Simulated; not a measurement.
# Fe2CS (element-swapped structure): how the settings move a relaxation, part 2 of 2

Aim: see which settings change the result for Fe2CS (element-swapped structure), by how much, and at what cost.

Reference level DFT PBEsol, plane waves, PAW, scalar-relativistic, no spin polarisation.

**6. Changing settings: ecutwfc 18.4 Ry, xc_grid 2**

Contents of input.yaml:

```yaml
crystal:
  lattice:
    - [1.541839, 2.670539, 0.0]
    - [-1.541839, 2.670539, 0.0]
    - [0.0, -1.780359, 5.749359]
  atoms:
    - { symbol: S, position: [0.0, 0.0001, 0.0001] }
    - { symbol: C, position: [0.5, 0.5, 0.5] }
    - { symbol: Fe, position: [0.2322, 0.2322, 0.6966] }
    - { symbol: Fe, position: [0.7678, 0.7678, 0.3034] }
  symmetry: { tolerance: 0.0003 }
kpoints:
  mp_grid: { grid: [7, 7, 7], shift: [0, 0, 0] }
magnetization:
  spin_polarized: false
scf:
  occupations: { method: fermi_dirac }
hamiltonian:
  pseudopotentials: { kind: paw }
  xc: pbesol
basis:
  ecutwfc: "18.4 Ry"
  xc_grid: 2
output:
  forces: true
  stress: true
  eigenvalues: true
relax:
  max_steps: 40
  cell: {}
```

Command:

```
dft run input.yaml --threads 1 --pin off --max-ram 2560MiB --backend cpu --events-out ev --progress --plain --runs-dir out
```

Log:

```text
Warning: the atoms were moved onto the symmetric positions of the space group found under crystal.symmetry.tolerance 3.0e-4 (fractional; no operation is sought that the atoms, as they stand in a round, miss by more than twice it, and no atom is moved by as much as it), and the run uses the moved positions. Before a round's move an operation carried an atom to 9.03e-4 Å from where it should land, the largest such distance. Atom 0 (counting from 0) moved farthest, by 6.02e-4 Å; the longest move in fractions of the cell, of whichever atom, is 0.47 of the tolerance, in 1 round. To run the atoms as typed, lower crystal.symmetry.tolerance until the operations that they miss are no longer found, or set crystal.symmetry.detect: false (a key that needs symmetry detection or time reversal refuses this as the deck is read). The positions used, in the order of the run's atom list: position: [0.0, -2.994769688312304e-17, 6.652935580914177e-17]; position: [0.5, 0.5, 0.5]; position: [0.2322, 0.2322, 0.6966000000000001]; position: [0.7678, 0.7677999999999999, 0.30340000000000006]; The lattice was moved too: crystal.lattice misses the space group found at crystal.symmetry.tolerance 3.0e-4 in a digit that the deck types, which is why this is a warning: making the lattice exact moves one of its numbers by a whole unit of that number's last typed decimal, or more. The operation that it misses by the most changes a squared length by the fraction 2.91e-6. The run uses the lattice that is a stretch of the typed one, with no rotation, onto the one that keeps every operation to a double's rounding (on a very oblique basis the stretch itself rounds by more); the deck's lattice vector that moved farthest moved by 2.59e-6 Å. To run the lattice as typed, set crystal.symmetry.tolerance under 2.91e-6, the least fraction by which an operation that the lattice misses changes a squared length (the same key also sets how far an atom may lie from its image, so lowering it can lose operations that the atoms keep only within it), or set crystal.symmetry.detect: false, as for the atoms. crystal.lattice made exact, in Å and degrees: [[1.5418377052662406, 2.670541242546536, -7.741565521839333e-8], [-1.5418377052662406, 2.670541242546536, -7.741565521839333e-8], [0.0, -1.7803606616976204, 5.749359051610444]]. Pasted over the deck's crystal.lattice, beside positions in fractional coordinates, it runs the same cell (given as lengths and angles, that cell in the form's own orientation, a rigid turn of the misfit's size from the one run here, for which a checkpoint.post_process_only pass over this run's state can be refused: where this run relaxes nothing, give such a pass this deck's own crystal.lattice, as typed; behind a relaxation, as crystal.lattice, the state's own cell, identity.cell in its checkpoint.json), and a matrix so pasted ends this notice, except on a very skew basis of the lattice, where the rounding of the pasted numbers themselves can read as a misfit: the cell is then moved again, and that move is told again. The lattice as run is in this notice's lattice.as_run_ang field (Run.prep()["deck_notices"] in Python, the deck_notice line of an events file, deck_notices of dft run --dry-run=json, or deck_notices in record.json in the deck's checkpoint.write directory).
Warning: basis.ecutwfc = 250.34475346308957 eV is below the records' recommended 420 eV, and the density's cutoff is lower with it unless basis.ecutrho_ratio is high enough to keep the records' density cutoff: compare with a run at a higher cutoff
Warning: RAYON_NUM_THREADS=1 ignored (pool sized by the plan → 1); use --threads N
The last accepted step is kept in <dir> (removed where the run ends without a failure and the disk answers)
Engine: dft, x86_64-unknown-linux-gnu
Pseudopotentials: kind: paw
Pseudopotential: S, paw, valence charge 6, recommended cutoff 420 eV (normal), S.paw
Pseudopotential: C, paw, valence charge 4, recommended cutoff 420 eV (normal), C.paw
Pseudopotential: Fe, paw, valence charge 16, recommended cutoff 420 eV (normal), Fe.paw
Functional definition: PBEsol
  exchange = pbesol_x
  correlation = pbesol_c
Crystal: 4 atoms, lattice volume = 47.346 Å³
Basis set: ecut = 250.34475346308957 eV, 411 PW (Γ), exchange–correlation on 32×32×64 points (8 copies of the dense FFT grid, shifted against one another)
Bands: 26, of which v1, the nominal top of the filled ones, is band 21 counted from 1 (20 counted from 0)
Symmetry: 12 space group operations
Space group: R-3m (ITA 166), of the structure as read, at distance tolerance 1.1e-3 Å
k-points: 44 of 343
Non-local potential: S, projectors of the file, l = 0: 2, l = 1: 2, l = 2: 2
Non-local potential: C, projectors of the file, l = 0: 2, l = 1: 2, l = 2: 1
Non-local potential: Fe, projectors of the file, l = 0: 3, l = 1: 2, l = 2: 3, l = 3: 1
PAW form: soft (Blöchl's): semilocal exchange-correlation on the pseudo side does not see the compensation charge
PAW frozen core: S, regenerated for the run's functional, and the local potential with it (the file was generated under x = pbe(κ = 0.804, μ = 0.2195149727645171), c = pbe(β = 0.06672455060314922))
PAW frozen core: C, regenerated for the run's functional, and the local potential with it (the file was generated under x = pbe(κ = 0.804, μ = 0.2195149727645171), c = pbe(β = 0.06672455060314922))
PAW frozen core: Fe, regenerated for the run's functional, and the local potential with it (the file was generated under x = pbe(κ = 0.804, μ = 0.2195149727645171), c = pbe(β = 0.06672455060314922))
PAW one-centre angular grid: S, 110 points (default); XC on 64 Gauss nodes
PAW one-centre angular grid: C, 110 points (default); XC on 64 Gauss nodes
PAW one-centre angular grid: Fe, 590 points (default); XC on 64 Gauss nodes
Initial density: superposition of atomic densities (neutral atoms: chi_scale 0, normalization atom), corrected by the library's trained network
Initial wavefunctions: pseudopotential atomic-orbital guess
Functional: x = pbesol(κ = 0.804, μ = 0.12345679012345678), c = pbesol(β = 0.046)
SCF iter   1: F=—  HF=-10022.214447 eV  |F-HF|=—  |Δ(HF+E_count)|=         —  Δρ=5.03e-2  dr2=6.39e-1  ethr=1.77e-3  ⟨swp⟩=4.7  Hψ=4064  notcnv=0
preconditioner: auto → Kerker (q_TF=auto, 2.674 Å⁻¹)  [metal: Δε(μ)=0.009 eV  Ē_g=5.650 eV  σ=0.100 eV  W_gap=0.02  n_scr=16 (ndim 8)  ℏωp=27.5 eV  f_vac=0.000  D(μ)=7.28/eV (n_scr^D=122)]
SCF iter   2: F=—  HF=-10021.804342 eV  |F-HF|=—  |Δ(HF+E_count)|=   4.10e-1  Δρ=1.34e-2  dr2=6.11e-2  ethr=1.52e-3  ⟨swp⟩=2.6  Hψ=2578  notcnv=0
SCF iter   3: F=—  HF=-10021.761724 eV  |F-HF|=—  |Δ(HF+E_count)|=   4.26e-2  Δρ=1.12e-2  dr2=5.09e-2  ethr=1.46e-4  ⟨swp⟩=2.0  Hψ=2288  notcnv=0
SCF iter   4: F=—  HF=-10021.751479 eV  |F-HF|=—  |Δ(HF+E_count)|=   1.02e-2  Δρ=1.27e-3  dr2=7.58e-4  ethr=1.21e-4  ⟨swp⟩=1.7  Hψ=1177  notcnv=0
SCF iter   5: F=—  HF=-10021.751264 eV  |F-HF|=—  |Δ(HF+E_count)|=   2.14e-4  Δρ=8.43e-4  dr2=2.61e-4  ethr=1.81e-6  ⟨swp⟩=2.4  Hψ=1596  notcnv=0
SCF iter   6: F=—  HF=-10021.751229 eV  |F-HF|=—  |Δ(HF+E_count)|=   3.47e-5  Δρ=5.68e-4  dr2=7.84e-5  ethr=6.22e-7  ⟨swp⟩=1.2  Hψ=1151  notcnv=0
SCF iter   7: F=—  HF=-10021.751130 eV  |F-HF|=—  |Δ(HF+E_count)|=   9.99e-5  Δρ=6.23e-5  dr2=4.86e-6  ethr=1.87e-7  ⟨swp⟩=1.0  Hψ=1144  notcnv=0
SCF iter   8: F=—  HF=-10021.751129 eV  |F-HF|=—  |Δ(HF+E_count)|=   1.01e-6  Δρ=1.30e-5  dr2=1.85e-7  ethr=1.16e-8  ⟨swp⟩=2.2  Hψ=1580  notcnv=0
SCF iter   9: F=-10021.751129 eV  HF=-10021.751129 eV  |F-HF|=2.00e-9  |Δ(HF+E_count)|=   2.62e-8  Δρ=3.20e-6  dr2=4.43e-9  ethr=2.38e-10  ⟨swp⟩=4.0  Hψ=3519  notcnv=0
SCF 1 converged in 9 iterations: F = -10021.751129 eV  dr2 = 4.43e-9
relax step   1: F+E_penalty+E_count = -10021.75112857 eV  Δ(F+E_penalty+E_count) = +0.000e0 eV  max|allowed force component| = 2.853e0 eV/Å  Δτ_max = 0.0000 Å  P = -34.915 GPa  Ω = 47.346 Å³  (9 SCF iters, dr2 threshold 1.00e-7 eV, accepted)
[... from here on, the SCF cycles and remarks between the steps are left out, and one step in 2 is shown ...]
relax step   2: F+E_penalty+E_count = -10026.28182106 eV  Δ(F+E_penalty+E_count) = -4.531e0 eV  max|allowed force component| = 1.499e0 eV/Å  Δτ_max = 0.0773 Å  P = +44.976 GPa  Ω = 41.690 Å³  energy of the carried Pulay correction = +4.341e0 eV  (8 SCF iters, dr2 threshold 4.00e-7 eV, accepted)
relax step   4: F+E_penalty+E_count = -10024.49388498 eV  Δ(F+E_penalty+E_count) = +6.797e-2 eV  max|allowed force component| = 1.163e0 eV/Å  Δτ_max = 0.0272 Å  P = +4.571 GPa  Ω = 44.620 Å³  energy of the carried Pulay correction = +2.025e0 eV  (6 SCF iters, dr2 threshold 4.00e-7 eV, accepted)
relax step   6: F+E_penalty+E_count = -10024.16945352 eV  Δ(F+E_penalty+E_count) = -1.144e-1 eV  max|allowed force component| = 8.887e-2 eV/Å  Δτ_max = 0.0082 Å  P = -0.385 GPa  Ω = 45.209 Å³  energy of the carried Pulay correction = +1.577e0 eV  (6 SCF iters, dr2 threshold 4.00e-7 eV, accepted)
relax step   8: F+E_penalty+E_count = -10022.73888655 eV  Δ(F+E_penalty+E_count) = +1.445e0 eV  max|allowed force component| = 2.492e-1 eV/Å  Δτ_max = 0.0000 Å  P = -23.130 GPa  Ω = 45.192 Å³  stress off target by 2.39e1 GPa  SCF on the basis re-selected at this cell (its energy is not comparable with the rows above)  (10 SCF iters)
relax step  10: F+E_penalty+E_count = -10024.67226421 eV  Δ(F+E_penalty+E_count) = -4.854e-1 eV  max|allowed force component| = 3.431e-2 eV/Å  Δτ_max = 0.0011 Å  P = -0.876 GPa  Ω = 42.832 Å³  energy of the carried Pulay correction = +1.750e0 eV  (6 SCF iters, dr2 threshold 4.00e-7 eV, accepted)
relax step  12: F+E_penalty+E_count = -10023.00326037 eV  Δ(F+E_penalty+E_count) = +1.738e0 eV  max|allowed force component| = 9.469e-2 eV/Å  Δτ_max = 0.0000 Å  P = -13.740 GPa  Ω = 42.735 Å³  stress off target by 1.44e1 GPa  SCF on the basis re-selected at this cell (its energy is not comparable with the rows above)  (10 SCF iters)
relax step  14: F+E_penalty+E_count = -10024.35515426 eV  Δ(F+E_penalty+E_count) = -1.338e-1 eV  max|allowed force component| = 9.891e-3 eV/Å  Δτ_max = 0.0000 Å  P = +0.134 GPa  Ω = 41.114 Å³  energy of the carried Pulay correction = +1.281e0 eV  (6 SCF iters, dr2 threshold 4.00e-7 eV, accepted)
relax step  16: F+E_penalty+E_count = -10024.34582168 eV  Δ(F+E_penalty+E_count) = +5.023e-4 eV  max|allowed force component| = 7.269e-4 eV/Å  Δτ_max = 0.0001 Å  P = +0.001 GPa  Ω = 41.126 Å³  energy of the carried Pulay correction = +1.272e0 eV  (6 SCF iters, dr2 threshold 4.14e-8 eV, accepted)
relax step  18: F+E_penalty+E_count = -10023.84411153 eV  Δ(F+E_penalty+E_count) = -6.651e-1 eV  max|allowed force component| = 2.083e-3 eV/Å  Δτ_max = 0.0075 Å  P = +1.372 GPa  Ω = 40.336 Å³  energy of the carried Pulay correction = +6.511e-1 eV  (6 SCF iters, dr2 threshold 4.00e-7 eV, accepted)
relax step  20: F+E_penalty+E_count = -10023.73326411 eV  Δ(F+E_penalty+E_count) = +3.060e-3 eV  max|allowed force component| = 4.993e-4 eV/Å  Δτ_max = 0.0000 Å  P = +0.001 GPa  Ω = 40.473 Å³  energy of the carried Pulay correction = +5.396e-1 eV  (6 SCF iters, dr2 threshold 9.08e-9 eV, accepted)
relax step  22: F+E_penalty+E_count = -10023.37076517 eV  Δ(F+E_penalty+E_count) = -1.748e-1 eV  max|allowed force component| = 1.264e-3 eV/Å  Δτ_max = 0.0017 Å  P = +0.127 GPa  Ω = 40.269 Å³  energy of the carried Pulay correction = +1.731e-1 eV  (6 SCF iters, dr2 threshold 4.00e-7 eV, accepted)
relax step  24: F+E_penalty+E_count = -10023.18668199 eV  Δ(F+E_penalty+E_count) = +1.737e-1 eV  max|allowed force component| = 1.449e-2 eV/Å  Δτ_max = 0.0000 Å  P = -0.307 GPa  Ω = 40.281 Å³  stress off target by 7.49e-1 GPa  SCF on the basis re-selected at this cell (its energy is not comparable with the rows above)  (8 SCF iters)
relax step  26: F+E_penalty+E_count = -10023.20893585 eV  Δ(F+E_penalty+E_count) = -2.166e-3 eV  max|allowed force component| = 2.250e-2 eV/Å  Δτ_max = 0.0000 Å  P = -0.154 GPa  Ω = 40.256 Å³  stress off target by 3.70e-1 GPa  SCF on the basis re-selected at this cell (its energy is not comparable with the rows above)  (7 SCF iters)
relax step  28: F+E_penalty+E_count = -10023.19816062 eV  Δ(F+E_penalty+E_count) = +2.529e-2 eV  max|allowed force component| = 4.591e-3 eV/Å  Δτ_max = 0.0000 Å  P = +0.051 GPa  Ω = 40.238 Å³  stress off target by 5.94e-2 GPa  SCF on the basis re-selected at this cell (its energy is not comparable with the rows above)  (8 SCF iters)
relax step  30: F+E_penalty+E_count = -10023.19628687 eV  Δ(F+E_penalty+E_count) = -3.231e-3 eV  max|allowed force component| = 8.821e-4 eV/Å  Δτ_max = 0.0000 Å  P = +0.042 GPa  Ω = 40.244 Å³  stress off target by 7.24e-2 GPa  SCF on the basis re-selected at this cell (its energy is not comparable with the rows above)  (6 SCF iters)
relax step  32: F+E_penalty+E_count = -10023.19323861 eV  Δ(F+E_penalty+E_count) = -3.638e-12 eV  max|allowed force component| = 9.320e-5 eV/Å  Δτ_max = 0.0000 Å  P = +0.039 GPa  Ω = 40.247 Å³  stress off target by 7.84e-2 GPa  SCF on the basis re-selected at this cell (its energy is not comparable with the rows above)  (9 SCF iters)
relax step  34: F+E_penalty+E_count = -10023.20084947 eV  Δ(F+E_penalty+E_count) = -1.076e-2 eV  max|allowed force component| = 1.862e-3 eV/Å  Δτ_max = 0.0000 Å  P = -0.035 GPa  Ω = 40.250 Å³  stress off target by 5.77e-2 GPa  SCF on the basis re-selected at this cell (its energy is not comparable with the rows above)  (7 SCF iters)
relax step  36: F+E_penalty+E_count = -10023.19734411 eV  Δ(F+E_penalty+E_count) = +6.654e-3 eV  max|allowed force component| = 5.166e-3 eV/Å  Δτ_max = 0.0000 Å  P = +0.016 GPa  Ω = 40.247 Å³  stress off target by 4.36e-2 GPa  SCF on the basis re-selected at this cell (its energy is not comparable with the rows above)  (6 SCF iters)
[... 1 line left out ...]
SCF converged after 6 iterations
Free energy (F): -10023.197344 eV
Harris-Foulkes:  -10023.197344 eV  (|F-HF|=2.36e-11)
Internal energy: -10023.029718 eV  (E = F + TS)
E sigma→0 (E₀):  -10023.113531 eV
Entropy (-TS):   -0.167626 eV (-41.907 meV/atom)
Fermi energy:    16.479533 eV
--- Per-component energies (eV) ---
  E_band       = -419.954910
  E_kinetic    = 920.613596
  E_local      = -5515.635693  (includes V_loc(G=0)·N_el)
  E_nonlocal   = 530.857199
  E_hartree    = 2391.737109
  E_xc         = -381.860589
  E_vxc        = -454.706597  (∫ρ·V_xc dr)
  E_paw        = -3384.914164  (= ΣΔE_a)
  E_vpaw       = -684.568537  (= ΣTr[D̂ρ^β])
  E_aug_tail   = 0.010550  (compensation charges beyond the density's cutoff)
  E_ewald      = -4584.279179
  E_core_change = 0.441453  (= ΣΔE_core)
  E_smearing   = -0.167626  (= −TS)
  E_closure    = 0.000000  (closes the sum)
  Σ components = -10023.197344   (vs F -10023.197344, Δ=0.00e0)
--- Forces (eV/Å), atoms counted from 1 ---
  atom   1  S      0.00000000    -0.00000000     0.00000000
  atom   2  C      0.00000000     0.00000000     0.00000000
  atom   3  Fe    -0.00000000    -0.00000000    -0.00516552
  atom   4  Fe     0.00000000     0.00000000     0.00516552
  max |Σ_I F_I| component: 9.25e-18 eV/Å
--- Stress (GPa, compression-positive) ---
        0.001514       0.000000       0.000000
        0.000000       0.001514       0.000000
        0.000000       0.000000       0.043566
  P = ⅓ Tr σ = 0.0155 GPa (0.155 kbar)
--- Band table (eV; the first three rows and the last of 44) ---
[... 4 lines left out ...]
--- Relaxed structure (25 steps of the walk, 25 accepted, 11 SCFs on fresh bases) ---
  F+E_penalty+E_count = -10023.19734411 eV   max|allowed force component| = 5.166e-3 eV/Å   (the final SCF, on the basis selected at the relaxed cell)
  cell:  # Å, volume = 40.2467 Å³
    - [1.4627619867435262, 2.533578080420179, -7.344526421636932e-8]
    - [-1.4627619867435262, 2.533578080420179, -7.344526421636932e-8]
    - [-7.824742090099212e-33, -1.689051896207086, 5.429912029916601]
  atoms:
    - { symbol: S, position: [6.569556581482811e-27, -2.9947696876553483e-17, 6.652935580914177e-17] }
    - { symbol: C, position: [0.5, 0.5, 0.49999999999999994] }
    - { symbol: Fe, position: [0.2244344542874485, 0.2244344542874485, 0.6733033628623456] }
    - { symbol: Fe, position: [0.7755655457125517, 0.7755655457125514, 0.3266966371376545] }
```

Wall time 54 s (1 thread, shared host); peak memory 0.39 GiB.

Changing the cutoff and numerical grids moves the energy by +1.55 eV/atom, and the final volume goes from 39.43 to 40.25 Å³. The log warns that the cutoff is under what these potentials recommend, so the shift holds truncation error. Cost: 248 SCF cycles against 69, 54 s against 25 s. These settings are too coarse to quote as the system's properties.

**7. All runs together**

What follows sums up all 2 parts.

| run | ending | energy change | pressure (GPa) | gap (eV) | force (eV/Å) | cycles | time |
| --- | --- | --- | --- | --- | --- | --- | --- |
| reference | converged | 0 | 0.0 | 0.00 | 0.00 | 69 | 25 s |
| 1: symmetry.detect false, accuracy low, tolerance left out | converged | 0.0 meV/atom | 0.0 | 0.00 | 0.00 | 69 | 2.4 min |
| 2: occupations.width 0.3, preconditioner ldos, accuracy medium | converged | -8.9 meV/atom (σ→0) | 0.0 | 0.00 | 0.00 | 62 | 24 s |
| 3: dr2_threshold 1.0e-06, scf.algorithm direct_min | converged | 0.0 meV/atom | 0.0 | 0.00 | 0.00 | 41 | 60 s |
| 4: ecutwfc 18.4 Ry, xc_grid 2 | converged | +1.55 eV/atom | 0.0 | 0.00 | 0.01 | 248 | 54 s |

What this shows: Run 4 ran under the cutoff that the potentials recommend, as the log warns, so basis error is mixed into its values. The reference has no spin polarisation; with Fe present, a magnetic state may lie lower.

Caveats on the reference run: its mesh is coarse for a cell with so small a gap or none.
